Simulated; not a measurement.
# SnGeO2: properties of a relaxed candidate

This session takes a relaxed cell of SnGeO2 and sets out to fit an equation of state.

Method: DFT PBE, scalar-relativistic, plane waves, PAW.

1 further run of the same task is left out (it didn't finish).

## (1) The starting structure

The structure is tetragonal, space group P4mm (No. 99). The conventional cell has a = 3.748 Å, b = 3.748 Å, c = 4.807 Å, α = 90.00°, β = 90.00°, γ = 90.00°. Sn (site symmetry 4mm) is surrounded by 4 O at 2.23 Å. Ge (site symmetry 4mm) is surrounded by 4 O at 2.12 Å. Around O (site symmetry 2mm) lie 2 Ge at 2.12 Å and 2 Sn at 2.23 Å.

Coordinates:

```
CELL_PARAMETERS angstrom
3.74830 0.00000 0.00000
0.00000 3.74830 0.00000
0.00000 0.00000 4.80733
ATOMIC_POSITIONS crystal
Sn 0.50000 0.50000 0.24054
Ge 0.00000 0.00000 0.78292
O 0.00000 0.50000 0.98827
O 0.50000 0.00000 0.98827
```

The cell was relaxed beforehand at this level, from a generated guess; it needn't be the stable form of this composition. At a tolerance of 0.02 Å it has space group P4mm (No. 99); it has 16.89 Å³/atom, an uncorrected energy of -1.14 eV/atom over the elements and, on its mesh, gap 1.00 eV.

## (2) Point at V/V0 = 0.97

Input file input.yaml:

```yaml
crystal:
  lattice:
    - [3.7104325284, 0.0, 0.0]
    - [0.0, 3.7104325284, 0.0]
    - [0.0, 0.0, 4.7587644253]
  atoms:
    - { symbol: Sn, position: [0.5, 0.5, 0.240536] }
    - { symbol: Ge, position: [0.0, 0.0, 0.782919] }
    - { symbol: O, position: [0.0, 0.5, 0.988272] }
    - { symbol: O, position: [0.5, 0.0, 0.988272] }
basis:
  ecutwfc: 420
kpoints:
  mp_grid: { grid: [8, 8, 6] }
hamiltonian:
  xc: pbe
scf:
  occupations: { method: gaussian, width: 0.02 }
output:
  forces: true
  stress: true
  eigenvalues: true
relax:
  adjacent_minimum: "off"
  f_tol: 0.01
  max_steps: 30
  cell: { stress_tol: 0.1, fix: [volume] }
```

Run with:

```console
$ dft run input.yaml --threads 1 --pin off --max-ram 3072MiB --backend cpu --events-out ev --progress --plain --runs-dir out
```

What it wrote, shortened:

```text
Warning: RAYON_NUM_THREADS=1 ignored (pool sized by the plan → 1); use --threads N
[...]
Pseudopotentials: kind: paw
Pseudopotential: Sn, paw, valence charge 14, recommended cutoff 420 eV (normal), Sn.paw
Pseudopotential: Ge, paw, valence charge 14, recommended cutoff 420 eV (normal), Ge.paw
Pseudopotential: O, paw, valence charge 6, recommended cutoff 420 eV (normal), O.paw
Functional definition: PBE
[...]
Crystal: 4 atoms, lattice volume = 65.515 Å³
Basis set: ecut = 420 eV, 1255 PW (Γ), exchange–correlation on 50×50×64 points (8 copies of the dense FFT grid, shifted against one another)
Bands: 24, of which v1, the nominal top of the filled ones, is band 20 counted from 1 (19 counted from 0)
Symmetry: 8 space group operations
[...]
--- Band table (eV; the first three rows and the last of 60) ---
[... band rows left out ...]
[...]
--- Relaxed structure (5 steps of the walk, 5 accepted, 1 SCFs on fresh bases) ---
  F+E_penalty+E_count = -11453.68962433 eV   max|allowed force component| = 1.367e-3 eV/Å   (the final SCF, on the basis selected at the relaxed cell)
  cell:  # Å, volume = 65.5154 Å³
    - [3.7338707730604037, 4.43156651074312e-35, -1.4181012834377984e-33]
    - [4.43156651074312e-35, 3.7338707730604037, 0.0]
    - [-1.818766380319033e-33, 0.0, 4.699208526620927]
  atoms:
    - { symbol: Sn, position: [0.5, 0.5, 0.24654789207303404] }
    - { symbol: Ge, position: [7.137048452608238e-34, -2.0590230357872116e-84, 0.7780417806882931] }
    - { symbol: O, position: [7.656106521888837e-34, 0.5, 0.9877046636193367] }
    - { symbol: O, position: [0.5, -1.3363823550460978e-51, 0.9877046636193367] }
```

Run time: 62 s. Hardware: 1 thread of Arm Neoverse V2, shared host; peak memory 0.41 GiB.

The steps of the relaxation:

```csv
step,E - E(step 1) (eV/cell),largest force component (eV/Å),pressure (GPa),volume (Å³)
1,0.0000,0.4405,2.88,65.52
2,-0.0111,0.1077,0.84,65.52
3,-0.0124,0.0179,0.87,65.52
4,-0.0124,0.0120,0.86,65.52
5,-0.0124,0.0011,0.85,65.52
6,-0.0127,0.0014,0.85,65.52
```

Step 1 is the start. Step 6 repeats the geometry before it on a plane-wave basis chosen anew for that cell, so its energy need not be comparable with the rows above.

|  | before | after | change |
| --- | --- | --- | --- |
| a (Å) | 3.710 | 3.734 | +0.6 % |
| b (Å) | 3.710 | 3.734 | +0.6 % |
| c (Å) | 4.759 | 4.699 | -1.3 % |
| volume (Å³/atom) | 16.38 | 16.38 | 0.0 % |
| shortest distance (Å) | 2.097 | 2.111 | +0.7 % |
| space group (0.01 Å) | P4mm | P4mm | same |

The run keeps the 8 symmetry operations of the start, so it could not have lowered the symmetry.

## (3) Variant: ecutwfc 600 eV, scf.algorithm direct_min

Input file input.yaml:

```yaml
crystal:
  lattice:
    - [3.7338707731, 0.0, 0.0]
    - [0.0, 3.7338707731, 0.0]
    - [0.0, 0.0, 4.6992085266]
  atoms:
    - { symbol: Sn, position: [0.5, 0.5, 0.2465478921] }
    - { symbol: Ge, position: [0.0, 0.0, 0.7780417807] }
    - { symbol: O, position: [0.0, 0.5, 0.9877046636] }
    - { symbol: O, position: [0.5, 0.0, 0.9877046636] }
basis:
  ecutwfc: "600 eV"
kpoints:
  mp_grid: { grid: [8, 8, 6] }
hamiltonian:
  xc: pbe
scf:
  occupations: { method: gaussian, width: 0.02 }
  algorithm: direct_min
output:
  forces: true
  eigenvalues: true
  stress: true
```

Run with:

```console
$ dft run input.yaml --threads 1 --pin off --max-ram 3072MiB --backend cpu --events-out ev --progress --plain --runs-dir out
```

What it wrote, shortened:

```text
Warning: RAYON_NUM_THREADS=1 ignored (pool sized by the plan → 1); use --threads N
[...]
[... 5 set-up lines as earlier in the session ...]
[...]
Crystal: 4 atoms, lattice volume = 65.515 Å³
[...]
  atom   1  Sn    -0.00000000     0.00000000    -0.00707427
  atom   2  Ge     0.00000000     0.00000000    -0.00071342
  atom   3  O     -0.00000000     0.00000000     0.00385369
  atom   4  O      0.00000000     0.00000000     0.00385369
[...]
--- Stress (GPa, compression-positive) ---
        0.851961       0.000000       0.000000
        0.000000       0.851961       0.000000
        0.000000       0.000000       0.760613
  P = ⅓ Tr σ = 0.8215 GPa (8.215 kbar)
--- Band table (eV; the first three rows and the last of 60) ---
[... band rows left out ...]
[...]
```

It took 34 s on 1 thread of Arm Neoverse V2, shared host; peak memory 0.53 GiB.

```tsv
run	ending	energy change	pressure (GPa)	gap (eV)	force (eV/Å)	cycles	time
step 2	converged	0	0.9	0.83	0.00	-	62 s
variant	converged	-4.2 meV/atom	0.8	0.83	0.01	5	34 s
```

Changing the cutoff and solver moves the energy by -4.2 meV/atom. More plane waves (600 against 420 eV) lower the energy, so the reference carries about that much basis error.

## (4) The cell scaled to 1.03 of its volume

Changes to input.yaml since step 2:

```diff
@@ -2,5 +2,5 @@
   lattice:
-    - [3.7104325284, 0.0, 0.0]
-    - [0.0, 3.7104325284, 0.0]
-    - [0.0, 0.0, 4.7587644253]
+    - [3.7854109622, 0.0, 0.0]
+    - [0.0, 3.7854109622, 0.0]
+    - [0.0, 0.0, 4.8549269888]
   atoms:
```

Run with:

```console
$ dft run input.yaml --threads 1 --pin off --max-ram 3072MiB --backend cpu --events-out ev --progress --plain --runs-dir out
```

What it wrote, shortened:

```text
Warning: RAYON_NUM_THREADS=1 ignored (pool sized by the plan → 1); use --threads N
[...]
[... 5 set-up lines as earlier in the session ...]
[...]
Crystal: 4 atoms, lattice volume = 69.568 Å³
[...]
  cell:  # Å, volume = 69.5679 Å³
    - [3.758867461502892, 0.0, -1.1344810267461959e-32]
    - [0.0, 3.758867461502892, 0.0]
    - [-1.455013104265597e-32, 0.0, 4.923735884014408]
  atoms:
    - { symbol: Sn, position: [0.5000000000000001, 0.5000000000000001, 0.23446454112517873] }
    - { symbol: Ge, position: [-5.087769765605382e-34, 0.0, 0.7877594979617702] }
    - { symbol: O, position: [1.5263309296816167e-33, 0.5000000000000001, 0.9888874804565257] }
    - { symbol: O, position: [0.5000000000000001, 0.0, 0.9888874804565257] }
```

It took 68 s on 1 thread of Arm Neoverse V2, shared host; peak memory 0.42 GiB.

Step by step:

```
step  E - E(step 1) (eV/cell)  largest force component (eV/Å)  pressure (GPa)  volume (Å³)
   1                   0.0000                          0.4012           -2.42        69.57
   2                  -0.0101                          0.1590           -0.45        69.57
   3                  -0.0121                          0.0170           -0.63        69.57
   4                  -0.0122                          0.0125           -0.57        69.57
   5                  -0.0122                          0.0008           -0.56        69.57
   6                  -0.0125                          0.0004           -0.55        69.57
```

Step 1 is the start. Step 6 repeats the geometry before it on a plane-wave basis chosen anew for that cell, so its energy need not be comparable with the rows above.

|  | before | after | change |
| --- | --- | --- | --- |
| a (Å) | 3.785 | 3.759 | -0.7 % |
| b (Å) | 3.785 | 3.759 | -0.7 % |
| c (Å) | 4.855 | 4.924 | +1.4 % |
| volume (Å³/atom) | 17.39 | 17.39 | 0.0 % |
| shortest distance (Å) | 2.139 | 2.124 | -0.7 % |
| space group (0.01 Å) | P4mm | P4mm | same |

The run keeps the 8 symmetry operations of the start, so it could not have lowered the symmetry.

## (5) Changed: xc_grid 1, occupations.method methfessel_paxton, occupations.width 0.025, dr2_threshold 1.0e-11

Input file input.yaml:

```yaml
crystal:
  lattice:
    - [3.7588674615, 0.0, 0.0]
    - [0.0, 3.7588674615, 0.0]
    - [0.0, 0.0, 4.923735884]
  atoms:
    - { symbol: Sn, position: [0.5, 0.5, 0.2344645411] }
    - { symbol: Ge, position: [0.0, 0.0, 0.787759498] }
    - { symbol: O, position: [0.0, 0.5, 0.9888874805] }
    - { symbol: O, position: [0.5, 0.0, 0.9888874805] }
basis:
  ecutwfc: 420
  xc_grid: 1
kpoints:
  mp_grid: { grid: [8, 8, 6] }
hamiltonian:
  xc: pbe
scf:
  occupations: { method: methfessel_paxton, width: 0.025 }
  convergence: { dr2_threshold: 1.0e-11 }
output:
  forces: true
  eigenvalues: true
  stress: true
```

Run with:

```console
$ dft run input.yaml --threads 1 --pin off --max-ram 3072MiB --backend cpu --events-out ev --progress --plain --runs-dir out
```

What it wrote:

```text
Warning: RAYON_NUM_THREADS=1 ignored (pool sized by the plan → 1); use --threads N
Engine: dft, aarch64-unknown-linux-gnu
[... 5 set-up lines as earlier in the session ...]
  parameter kappa = 0.804
  parameter beta = 0.06672455060314922
  exchange = pbe_x(kappa = kappa, mu = beta*pi^2/3)
  correlation = pbe_c(beta = beta)
Crystal: 4 atoms, lattice volume = 69.568 Å³
Basis set: ecut = 420 eV, 1369 PW (Γ)
Bands: 24, of which v1, the nominal top of the filled ones, is band 20 counted from 1 (19 counted from 0)
[... 1 set-up line as earlier in the session ...]
Space group: P4mm (ITA 99), of the structure as read, at distance tolerance 4.1e-5 Å
k-points: 60 of 384 (time reversal used)
Non-local potential: Sn, projectors of the file, l = 0: 2, l = 1: 2, l = 2: 2, l = 3: 2
Non-local potential: Ge, projectors of the file, l = 0: 2, l = 1: 2, l = 2: 3, l = 3: 1
Non-local potential: O, projectors of the file, l = 0: 2, l = 1: 2, l = 2: 1
PAW form: soft (Blöchl's): semilocal exchange-correlation on the pseudo side does not see the compensation charge
PAW one-centre angular grid: Sn, 590 points (default); XC on 64 Gauss nodes
PAW one-centre angular grid: Ge, 590 points (default); XC on 64 Gauss nodes
PAW one-centre angular grid: O, 110 points (default); XC on 64 Gauss nodes
Initial density: superposition of atomic densities (neutral atoms: chi_scale 0, normalization atom), corrected by the library's trained network
Initial wavefunctions: pseudopotential atomic-orbital guess
Functional: x = pbe(κ = 0.804, μ = 0.2195149727645171), c = pbe(β = 0.06672455060314922)
SCF iter   1: F=—  HF=-11453.692123 eV  |F-HF|=—  |Δ(HF+E_count)|=         —  Δρ=1.96e-3  dr2=1.84e-3  ethr=1.77e-3  ⟨swp⟩=6.2  Hψ=6574  notcnv=0
preconditioner: auto → Resta (q_TF=auto, 2.488 Å⁻¹)  ε∞=3.2  [insulator: Δε(μ)=1.161 eV  Ē_g=18.921 eV  σ=0.025 eV  W_gap=1.00  n_scr=18 (ndim 8)  ℏωp=28.2 eV  f_vac=0.042  D(μ)=-0.00/eV (n_scr^D=0)  ε∞_Penn≈3.2]
SCF iter   2: F=—  HF=-11453.691448 eV  |F-HF|=—  |Δ(HF+E_count)|=   6.75e-4  S|Δr|=    0.00e0  Δρ=1.17e-3  dr2=7.88e-4  ethr=4.60e-6  ⟨swp⟩=2.0  Hψ=3340  notcnv=0
SCF iter   3: F=—  HF=-11453.691766 eV  |F-HF|=—  |Δ(HF+E_count)|=   3.19e-4  S|Δr|=    0.00e0  Δρ=6.35e-4  dr2=2.14e-4  ethr=1.97e-6  ⟨swp⟩=2.0  Hψ=2869  notcnv=0
SCF iter   4: F=—  HF=-11453.691765 eV  |F-HF|=—  |Δ(HF+E_count)|=   1.06e-6  S|Δr|=    0.00e0  Δρ=2.27e-4  dr2=1.98e-5  ethr=5.34e-7  ⟨swp⟩=2.0  Hψ=2631  notcnv=0
SCF iter   5: F=—  HF=-11453.691753 eV  |F-HF|=—  |Δ(HF+E_count)|=   1.27e-5  S|Δr|=    0.00e0  Δρ=1.20e-4  dr2=7.77e-6  ethr=4.94e-8  ⟨swp⟩=2.0  Hψ=2625  notcnv=0
SCF iter   6: F=—  HF=-11453.691752 eV  |F-HF|=—  |Δ(HF+E_count)|=   4.49e-7  S|Δr|=    0.00e0  Δρ=3.36e-5  dr2=6.46e-7  ethr=1.94e-8  ⟨swp⟩=2.0  Hψ=2637  notcnv=0
SCF iter   7: F=—  HF=-11453.691752 eV  |F-HF|=—  |Δ(HF+E_count)|=   5.46e-7  S|Δr|=    0.00e0  Δρ=1.31e-5  dr2=8.61e-8  ethr=1.62e-9  ⟨swp⟩=2.0  Hψ=2637  notcnv=0
SCF iter   8: F=—  HF=-11453.691752 eV  |F-HF|=—  |Δ(HF+E_count)|=   3.01e-9  S|Δr|=    0.00e0  Δρ=2.57e-6  dr2=3.02e-9  ethr=2.15e-10  ⟨swp⟩=2.0  Hψ=2637  notcnv=0
SCF iter   9: F=—  HF=-11453.691752 eV  |F-HF|=—  |Δ(HF+E_count)|=   1.67e-9  S|Δr|=    0.00e0  Δρ=3.88e-7  dr2=7.01e-11  ethr=7.55e-12  ⟨swp⟩=2.0  Hψ=2340  notcnv=0
SCF iter  10: F=-11453.691752 eV  HF=-11453.691752 eV  |F-HF|=5.46e-12  |Δ(HF+E_count)|=  4.73e-11  S|Δr|=    0.00e0  Δρ=4.42e-8  dr2=1.30e-12  ethr=1.00e-12  ⟨swp⟩=6.3  Hψ=6706  notcnv=0
SCF 1 converged in 10 iterations: F = -11453.691752 eV  dr2 = 1.30e-12
SCF converged after 10 iterations
Stability not checked: this state was not tested for a lower state beside it, because cold or Methfessel-Paxton smearing, or corrected tetrahedra, fill the levels in a way that the test cannot read (fill_not_monotonic; see scf.lower_state_search)
Free energy (F): -11453.691752 eV
Harris-Foulkes:  -11453.691752 eV  (|F-HF|=5.46e-12)
Internal energy: -11453.691752 eV  (E = F + TS)
E sigma→0 (E₀):  -11453.691752 eV
Fermi energy:    8.433049 eV
Step filling:    the computed levels leave a gap of 1.1644 eV = 46.6 smearing widths at the electron count; against every level under it full and every level over it empty, smearing changes F+E_penalty+E_count by +3.00e-237 meV and its σ→0 estimate by -8.11e-235 meV
--- Per-component energies (eV) ---
  E_band       = -282.391677
  E_kinetic    = 645.038399
  E_local      = -4392.280192  (includes V_loc(G=0)·N_el)
  E_nonlocal   = 479.087987
  E_hartree    = 2032.402835
  E_xc         = -604.757686
  E_vxc        = -347.421732  (∫ρ·V_xc dr)
  E_paw        = -6468.089509  (= ΣΔE_a)
  E_vpaw       = -731.626874  (= ΣTr[D̂ρ^β])
  E_aug_tail   = 0.005020  (compensation charges beyond the density's cutoff)
  E_ewald      = -3145.098605
  E_smearing   = 0.000000  (= −TS)
  E_closure    = 0.000000  (closes the sum)
  Σ components = -11453.691752   (vs F -11453.691752, Δ=0.00e0)
--- Forces (eV/Å), atoms counted from 1 ---
  atom   1  Sn    -0.00000000     0.00000000    -0.00037999
  atom   2  Ge     0.00000000     0.00000000    -0.00035395
  atom   3  O     -0.00000000     0.00000000     0.00027587
  atom   4  O      0.00000000     0.00000000     0.00027587
  max |Σ_I F_I| component: 1.82e-4 eV/Å
--- Stress (GPa, compression-positive) ---
       -0.579462       0.000000       0.000000
        0.000000      -0.579462       0.000000
        0.000000       0.000000      -0.479295
  P = ⅓ Tr σ = -0.5461 GPa (-5.461 kbar)
--- Band table (eV; the first three rows and the last of 60) ---
  k-point 0: bands = ["-16.6323", "-16.5657", "-16.5516", "-16.5516", "-16.5370", "-13.3613", "-13.0882", "-13.0672", "-13.0672", "-13.0428", "-11.8572", "-9.2700", "0.3052", "1.9669", "1.9709", "1.9709", "4.9944", "5.3157", "5.3157", "7.6578", "10.2251", "12.2144", "13.4608", "13.4608"]
  k-point 1: bands = ["-16.6323", "-16.5657", "-16.5516", "-16.5516", "-16.5369", "-13.3611", "-13.0881", "-13.0675", "-13.0675", "-13.0426", "-11.8513", "-9.2702", "-0.0950", "1.9871", "1.9871", "2.5999", "4.9800", "5.3132", "5.3132", "7.5091", "9.8992", "12.3235", "12.5834", "12.5834"]
  k-point 2: bands = ["-16.6321", "-16.5657", "-16.5516", "-16.5516", "-16.5368", "-13.3607", "-13.0882", "-13.0680", "-13.0680", "-13.0425", "-11.8393", "-9.2708", "-0.5887", "2.0204", "2.0204", "3.7172", "4.9514", "5.3067", "5.3067", "6.9570", "9.5244", "11.9201", "11.9201", "12.2215"]
  k-point 59: bands = ["-16.5772", "-16.5772", "-16.5735", "-16.5734", "-16.5253", "-13.2745", "-13.2745", "-13.1278", "-13.0845", "-12.9990", "-10.1993", "-10.1993", "-1.5544", "-0.3842", "2.9976", "2.9976", "5.5169", "5.9076", "5.9249", "6.1600", "11.2294", "11.2294", "12.1587", "12.1587"]
```

It took 13 s on 1 thread of Arm Neoverse V2, shared host; peak memory 0.39 GiB.

```tsv
run	ending	energy change	pressure (GPa)	gap (eV)	force (eV/Å)	cycles	time
step 4	converged	0	-0.5	1.16	0.00	-	68 s
variant	converged	0.0 meV/atom (σ→0)	-0.5	1.16	0.00	10	13 s
```

Changing the numerical grids, smearing and convergence setting hardly moves the energy: 0.0 meV/atom.

(Part 1 of 4 ends here.)
